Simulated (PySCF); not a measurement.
# C₆H₁₀Cl+: a tour of settings, part 2 of 2

PySCF 2.14.0. Atoms count from 0. Earlier steps stand in the parts before.

## 3. TDDFT and polarisability: PBE/pcSseg-1 in dimethylsulfoxide

Job settings and geometry (Å):

```
{"job": {"kind": "uv", "xc": "PBE", "basis": "pcSseg-1", "solvent": "dimethylsulfoxide", "nstates": 12, "ntriplets": 5, "tda": false, "scf": {"conv": 1e-06}}, "charge": 1, "multiplicity": 1}
C     -0.965676    -1.249599     0.412890
C     -0.724712     0.110718    -0.017028
C     -1.816103     1.087965     0.001716
C      0.565436     0.565313    -0.390031
C      1.667558    -0.335901    -0.953119
C      1.867415     0.155254     0.411330
Cl     1.808653    -0.905737     1.780839
H     -0.388228    -1.397927     1.344062
H     -0.550006    -1.994310    -0.266171
H     -2.014516    -1.458939     0.598972
H     -2.780767     0.634307     0.207917
H     -1.864122     1.639788    -0.939044
H     -1.616524     1.847465     0.763415
H      0.604925     1.597906    -0.719410
H      2.254237     0.091608    -1.753463
H      1.430761    -1.380263    -1.088794
H      2.514674     1.004380     0.596008
```

Level: TDDFT PBE/pcSseg-1, vertical, IEF-PCM dimethylsulfoxide (non-equilibrium linear response), core orbitals frozen in the response.

Log:

```text
final grid: 132720 points
cycle   1  E = -694.0129485912  dE =  8.503e-01  |g| = 4.849e-01  |ddm| = 3.699e+00
cycle   2  E = -693.9458807962  dE =  6.707e-02  |g| = 7.140e-01  |ddm| = 9.351e-01
cycle   3  E = -694.0670548565  dE = -1.212e-01  |g| = 1.064e-01  |ddm| = 5.474e-01
cycle   4  E = -694.0695017515  dE = -2.447e-03  |g| = 4.586e-02  |ddm| = 1.326e-01
cycle   5  E = -694.0700664059  dE = -5.647e-04  |g| = 1.455e-02  |ddm| = 5.589e-02
cycle   6  E = -694.0701179911  dE = -5.159e-05  |g| = 4.816e-03  |ddm| = 1.625e-02
cycle   7  E = -694.0701234003  dE = -5.409e-06  |g| = 1.009e-03  |ddm| = 5.346e-03
cycle   8  E = -694.0701236000  dE = -1.997e-07  |g| = 2.562e-04  |ddm| = 1.409e-03
converged SCF energy = -694.0701236000

Static polarisability (au): isotropic 104.446, principal 78.475 104.081 130.781

Singlet excitations
state   eV       nm        f      main configurations
  1   3.4208    362.4   0.00864   H->L 0.84, H-1->L 0.15
  2   4.1419    299.3   0.13661   H-1->L 0.79, H->L 0.13
  3   5.2192    237.6   0.18996   H-2->L 0.83, H-4->L 0.08
  4   5.4150    229.0   0.00770   H-3->L 0.95
  5   5.6518    219.4   0.01844   H-5->L 0.94
  6   5.7376    216.1   0.06045   H-4->L 0.84
  7   5.9903    207.0   0.02880   H-6->L 0.88, H-7->L 0.10
  8   6.7042    184.9   0.15374   H-7->L 0.75, H-8->L 0.15, H-6->L 0.08
  9   6.8552    180.9   0.04356   H-8->L 0.84, H-7->L 0.13
 10   7.1556    173.3   0.00030   H->L+1 0.99
 11   7.3410    168.9   0.00469   H-9->L 0.97
 12   7.5444    164.3   0.00266   H-1->L+1 0.97

Triplet excitations (Tamm-Dancoff, eV): 3.0546 3.4879 4.3969 5.0860 5.2503
```

Run time: 45 s. Hardware: 1 thread of Arm Neoverse N1, shared host; peak memory 0.85 GiB.

The orbitals next to the gap, with their largest atomic shares:

| orbital | eV | atoms |
| --- | --- | --- |
| HOMO−3 | -9.70 | C2 26 %, C0 15 %, H10 11 % |
| HOMO−2 | -9.05 | C3 29 %, C4 21 %, C0 11 % |
| HOMO−1 | -8.08 | Cl6 66 %, C3 8 %, C1 5 % |
| HOMO | -7.67 | Cl6 57 %, C5 12 %, C4 12 % |
| LUMO | -4.43 | C1 54 %, C5 11 %, C4 6 % |
| LUMO+1 | -0.84 | Cl6 43 %, C5 37 % |
| LUMO+2 | 0.36 | H16 22 %, H13 20 %, H14 12 % |

With each of the 12 states as a Gaussian band of 0.4 eV half-width at 1/e, the curve within the window shown has maxima at 299 nm (ε 5,500), 235 nm (ε 8,800), 184 nm (ε 7,900) L/(mol cm). Beyond the last state computed it falls off for lack of states. The curve at chosen wavelengths:

```
 nm  ε (L/mol/cm)
158           107
169          1224
180          6893
192          5297
203          3116
214          5127
225          7543
237          8708
248          5966
259          2836
270          2227
282          3810
293          5288
304          5416
315          4304
327          2710
338          1595
349           943
360           611
372           425
383           316
394           230
405           159
417           101
428            63
439            38
```

Ground-state properties from the same run:

| property | computed |
| --- | --- |
| polarisability (Å³) | 15.48 |
| HOMO–LUMO gap (eV) | 3.25 |
| −ε(HOMO) (eV) | 7.67 |

## 4. Ultraviolet spectrum: PBE0/def2-SVPD

Same as in step 3 but for these lines:

```diff
@@ -1,2 +1,2 @@
-{"job": {"kind": "uv", "xc": "PBE", "basis": "pcSseg-1", "solvent": "dimethylsulfoxide", "nstates": 12, "ntriplets": 5, "tda": false, "scf": {"conv": 1e-06}}, "charge": 1, "multiplicity": 1}
+{"job": {"kind": "uv", "xc": "PBE0", "basis": "def2-SVPD", "nstates": 3, "ntriplets": 5, "tda": false, "scf": {"conv": 1e-06}}, "charge": 1, "multiplicity": 1}
 C     -0.965676    -1.249599     0.412890
```

With the program's defaults for keys left out, this is: TDDFT PBE0/def2-SVPD, vertical, gas phase, core orbitals frozen in the response.

Log:

```text
final grid: 132720 points
cycle   1  E = -693.7701991081  dE =  1.161e+00  |g| = 3.922e-01  |ddm| = 8.590e+00
cycle   2  E = -693.7463170684  dE =  2.388e-02  |g| = 5.091e-01  |ddm| = 3.025e+00
cycle   3  E = -693.8103029630  dE = -6.399e-02  |g| = 5.591e-02  |ddm| = 1.433e+00
cycle   4  E = -693.8109934390  dE = -6.905e-04  |g| = 2.407e-02  |ddm| = 1.993e-01
cycle   5  E = -693.8111502201  dE = -1.568e-04  |g| = 4.269e-03  |ddm| = 7.750e-02
cycle   6  E = -693.8111548483  dE = -4.628e-06  |g| = 1.600e-03  |ddm| = 1.869e-02
cycle   7  E = -693.8111554470  dE = -5.987e-07  |g| = 5.665e-04  |ddm| = 5.108e-03
converged SCF energy = -693.8111554470

Static polarisability (au): isotropic 81.104, principal 65.234 77.776 100.303

Singlet excitations
state   eV       nm        f      main configurations
  1   3.9302    315.5   0.01488   H->L 0.85, H-1->L 0.14
  2   4.5912    270.0   0.11324   H-1->L 0.83, H->L 0.12
  3   5.6576    219.1   0.15432   H-2->L 0.82, H-3->L 0.10

Triplet excitations (Tamm-Dancoff, eV): 3.3229 3.9621 4.7501 5.5778 5.6878
```

Run time: 60 s. Hardware: 1 thread of Arm Neoverse N1, shared host; peak memory 0.89 GiB.

This run: HOMO -12.96 eV, LUMO -7.89 eV; lowest singlet 3.93 eV.

## 5. Ultraviolet spectrum: HSE06/6-31G*

Same as in step 4 but for these lines:

```diff
@@ -1,2 +1,2 @@
-{"job": {"kind": "uv", "xc": "PBE0", "basis": "def2-SVPD", "nstates": 3, "ntriplets": 5, "tda": false, "scf": {"conv": 1e-06}}, "charge": 1, "multiplicity": 1}
+{"job": {"kind": "uv", "xc": "HSE06", "basis": "6-31G*", "nstates": 12, "ntriplets": 0, "tda": false, "scf": {"guess": "vsap"}}, "charge": 1, "multiplicity": 1}
 C     -0.965676    -1.249599     0.412890
```

Method: TDDFT HSE06/6-31G*, vertical, gas phase, core orbitals frozen in the response.

Log:

```text
final grid: 132720 points
cycle   1  E = -660.9539247810  dE =  2.972e+01  |g| = 8.549e+00  |ddm| = 2.377e+01
cycle   2  E = -614.9104073638  dE =  4.604e+01  |g| = 1.419e+01  |ddm| = 3.172e+01
cycle   3  E = -673.7006158466  dE = -5.879e+01  |g| = 6.527e+00  |ddm| = 2.234e+01
cycle   4  E = -680.5467660100  dE = -6.846e+00  |g| = 5.530e+00  |ddm| = 2.119e+01
cycle   5  E = -691.1889803056  dE = -1.064e+01  |g| = 2.590e+00  |ddm| = 1.979e+01
cycle   6  E = -693.6007391023  dE = -2.412e+00  |g| = 1.241e+00  |ddm| = 7.409e+00
cycle   7  E = -694.0610844172  dE = -4.603e-01  |g| = 4.538e-01  |ddm| = 2.036e+00
cycle   8  E = -694.1117745698  dE = -5.069e-02  |g| = 1.854e-01  |ddm| = 6.562e-01
cycle   9  E = -694.1194436966  dE = -7.669e-03  |g| = 6.913e-02  |ddm| = 2.226e-01
cycle  10  E = -694.1205201884  dE = -1.076e-03  |g| = 2.207e-02  |ddm| = 7.997e-02
cycle  11  E = -694.1206398738  dE = -1.197e-04  |g| = 5.451e-03  |ddm| = 2.241e-02
cycle  12  E = -694.1206481440  dE = -8.270e-06  |g| = 1.113e-03  |ddm| = 7.229e-03
cycle  13  E = -694.1206484053  dE = -2.614e-07  |g| = 3.123e-04  |ddm| = 1.334e-03
cycle  14  E = -694.1206484277  dE = -2.235e-08  |g| = 1.362e-04  |ddm| = 4.864e-04
cycle  15  E = -694.1206484328  dE = -5.069e-09  |g| = 2.634e-05  |ddm| = 1.903e-04
cycle  16  E = -694.1206484329  dE = -1.855e-10  |g| = 4.407e-06  |ddm| = 3.266e-05
converged SCF energy = -694.1206484329

Static polarisability (au): isotropic 71.984, principal 54.952 70.903 90.097

Singlet excitations
state   eV       nm        f      main configurations
  1   3.8918    318.6   0.01445   H->L 0.85, H-1->L 0.14
  2   4.5921    270.0   0.11690   H-1->L 0.83, H->L 0.12
  3   5.6636    218.9   0.16450   H-2->L 0.81, H-3->L 0.11
  4   6.0273    205.7   0.00305   H-4->L 0.76, H-5->L 0.16
  5   6.2789    197.5   0.05923   H-3->L 0.65, H-2->L 0.12, H-5->L 0.11
  6   6.4307    192.8   0.01519   H-5->L 0.69, H-3->L 0.17, H-4->L 0.10
  7   6.8012    182.3   0.01395   H-6->L 0.90
  8   7.4754    165.9   0.06636   H-7->L 0.45, H-8->L 0.36, H->L+1 0.13
  9   7.5250    164.8   0.00248   H->L+1 0.85
 10   7.6225    162.7   0.10594   H-8->L 0.46, H-7->L 0.46
 11   7.9727    155.5   0.00292   H-1->L+1 0.95
 12   8.0248    154.5   0.00568   H-9->L 0.88
```

It took 64 s on 1 thread of Arm Neoverse N1, shared host; peak memory 0.68 GiB.

Key values: HOMO -12.48 eV, LUMO -8.18 eV; lowest singlet 3.89 eV.

## 6. Ultraviolet spectrum: WP04/def2-SVPD

Same as in step 5 but for these lines:

```diff
@@ -1,2 +1,2 @@
-{"job": {"kind": "uv", "xc": "HSE06", "basis": "6-31G*", "nstates": 12, "ntriplets": 0, "tda": false, "scf": {"guess": "vsap"}}, "charge": 1, "multiplicity": 1}
+{"job": {"kind": "uv", "xc": "WP04", "basis": "def2-SVPD", "nstates": 25, "ntriplets": 0, "tda": true, "scf": {"conv": 1e-08, "guess": "vsap"}}, "charge": 1, "multiplicity": 1}
 C     -0.965676    -1.249599     0.412890
```

With the program's defaults for keys left out, this is: TDA WP04/def2-SVPD, vertical, gas phase, core orbitals frozen in the response.

Log:

```text
final grid: 132720 points
cycle   1  E = -656.2530153646  dE =  4.488e+01  |g| = 1.006e+01  |ddm| = 3.765e+01
cycle   2  E = -612.5527790769  dE =  4.370e+01  |g| = 1.451e+01  |ddm| = 2.804e+02
cycle   3  E = -675.1178836997  dE = -6.257e+01  |g| = 8.227e+00  |ddm| = 2.812e+02
cycle   4  E = -678.4054533474  dE = -3.288e+00  |g| = 7.657e+00  |ddm| = 4.372e+01
cycle   5  E = -696.5058902429  dE = -1.810e+01  |g| = 4.074e+00  |ddm| = 3.766e+01
cycle   6  E = -689.6685156489  dE =  6.837e+00  |g| = 5.100e+00  |ddm| = 2.701e+01
cycle   7  E = -704.1461541529  dE = -1.448e+01  |g| = 1.036e+00  |ddm| = 2.240e+01
cycle   8  E = -704.4346892164  dE = -2.885e-01  |g| = 3.916e-01  |ddm| = 3.482e+00
cycle   9  E = -704.4581045958  dE = -2.342e-02  |g| = 2.442e-01  |ddm| = 1.536e+00
cycle  10  E = -704.4726119859  dE = -1.451e-02  |g| = 1.208e-01  |ddm| = 9.052e-01
cycle  11  E = -704.4764317616  dE = -3.820e-03  |g| = 2.633e-02  |ddm| = 3.571e-01
cycle  12  E = -704.4766679106  dE = -2.361e-04  |g| = 8.485e-03  |ddm| = 1.095e-01
cycle  13  E = -704.4766837745  dE = -1.586e-05  |g| = 3.308e-03  |ddm| = 3.162e-02
cycle  14  E = -704.4766865395  dE = -2.765e-06  |g| = 9.766e-04  |ddm| = 9.981e-03
cycle  15  E = -704.4766867641  dE = -2.246e-07  |g| = 2.492e-04  |ddm| = 3.075e-03
cycle  16  E = -704.4766867755  dE = -1.141e-08  |g| = 1.519e-04  |ddm| = 7.813e-04
cycle  17  E = -704.4766867811  dE = -5.630e-09  |g| = 4.155e-05  |ddm| = 3.514e-04
converged SCF energy = -704.4766867811

Static polarisability (au): isotropic 78.212, principal 62.186 74.845 97.604

Singlet excitations
state   eV       nm        f      main configurations
  1   3.5934    345.0   0.00794   H->L 0.79, H-1->L 0.21
  2   4.3793    283.1   0.12831   H-1->L 0.72, H->L 0.17
  3   5.6290    220.3   0.16055   H-2->L 0.59, H-3->L 0.32
  4   5.9582    208.1   0.00290   H-4->L 0.73, H-5->L 0.17
  5   6.0979    203.3   0.16835   H-3->L 0.57, H-2->L 0.28, H-4->L 0.09
  6   6.2195    199.3   0.00900   H-5->L 0.80, H-4->L 0.16
  7   6.5163    190.3   0.01136   H-6->L 0.90
  8   7.2033    172.1   0.03349   H-8->L 0.72, H-7->L 0.21
  9   7.3946    167.7   0.16290   H-7->L 0.63, H-8->L 0.21, H->L+1 0.09
 10   7.4191    167.1   0.01648   H->L+1 0.90
 11   7.7273    160.4   0.00584   H-9->L 0.91
 12   7.8163    158.6   0.00223   H-1->L+1 0.98
 13   8.8057    140.8   0.00507   H->L+2 0.95
 14   8.8529    140.0   0.00020   H-10->L 0.85
 15   9.0584    136.9   0.00510   H-2->L+1 0.90
 16   9.1040    136.2   0.00875   H-11->L 0.83, H->L+4 0.11
 17   9.2111    134.6   0.02315   H->L+3 0.94
 18   9.2455    134.1   0.00082   H-1->L+2 0.79, H->L+4 0.12
 19   9.3140    133.1   0.03993   H->L+4 0.59, H-1->L+2 0.16, H-11->L 0.09
 20   9.5829    129.4   0.01966   H-1->L+4 0.83
 21   9.6282    128.8   0.01366   H-1->L+3 0.90
 22   9.8058    126.4   0.00702   H->L+5 0.75, H-12->L 0.16
 23   9.8199    126.3   0.00369   H-3->L+1 0.92
 24   9.8802    125.5   0.01535   H-12->L 0.66, H->L+6 0.14, H->L+5 0.10
 25  10.0350    123.6   0.01149   H->L+6 0.76, H-12->L 0.08
```

Wall time 100 s (1 thread of Arm Neoverse N1, shared host); peak memory 1 GiB.

This run: HOMO -14.13 eV, LUMO -10.10 eV; lowest singlet 3.59 eV.

## 7. Side by side: electronic excitations

Excitations and ground-state properties, with basis size and wall time:

| run | lowest singlet (eV) | brightest (eV) | f | gap (eV) | α (Å³) | functions | time |
| --- | --- | --- | --- | --- | --- | --- | --- |
| PBE/pcSseg-1 in dimethylsulfoxide | 3.42 | 5.22 | 0.190 | 3.25 | 15.48 | 176 | 45 s |
| PBE0/def2-SVPD | 3.93 | 5.66 | 0.154 | 5.07 | 12.02 | 227 | 60 s |
| HSE06/6-31G* | 3.89 | 5.66 | 0.165 | 4.30 | 10.67 | 122 | 64 s |
| WP04/def2-SVPD | 3.59 | 6.10 | 0.168 | 4.03 | 11.59 | 227 | 100 s |

## 8. Results

What follows sums up all 2 parts.

```
                                     quantity                        value
largest coupling of the table (PBE0/def2-SVP)     ¹J(C,H) C5–H16, 268.5 Hz
                lowest singlet (PBE/pcSseg-1)  3.42 eV (362 nm), f = 0.009
     brightest single state of those computed  state 3, 5.22 eV, f = 0.190
                               lowest triplet                      3.05 eV
                  range of the lowest singlet              3.42 to 3.93 eV
```

In words: Single values in the summary come from the first run of each kind that ended normally (PBE0/def2-SVP; PBE/pcSseg-1), which need not be the best level. Of the pairs tabulated at PBE0/def2-SVP, C5–H16 couples most strongly (268.5 Hz; Fermi contact 267.9 Hz). Couplings across rotatable bonds belong to this one conformer; where others are populated, the observed values are averages. The lowest singlet, at 3.42 eV, is HOMO→LUMO 0.84, HOMO−1→LUMO 0.15 and is weak; of the 12 states computed, the strongest absorption comes from state 3 at 5.22 eV. The lowest triplet lies 0.37 eV below the lowest singlet (triplets in Tamm-Dancoff, singlets in full TDDFT). The lowest singlet runs from 3.42 eV (PBE/pcSseg-1 in dimethylsulfoxide) to 3.93 eV (PBE0/def2-SVPD), while the orbital gap spans 3.25 to 5.07 eV. The lowest state need not be the same one in every run. The runs solved for a few states only, so the brightest column depends on that window. Couplings from bases without tight functions are rough.
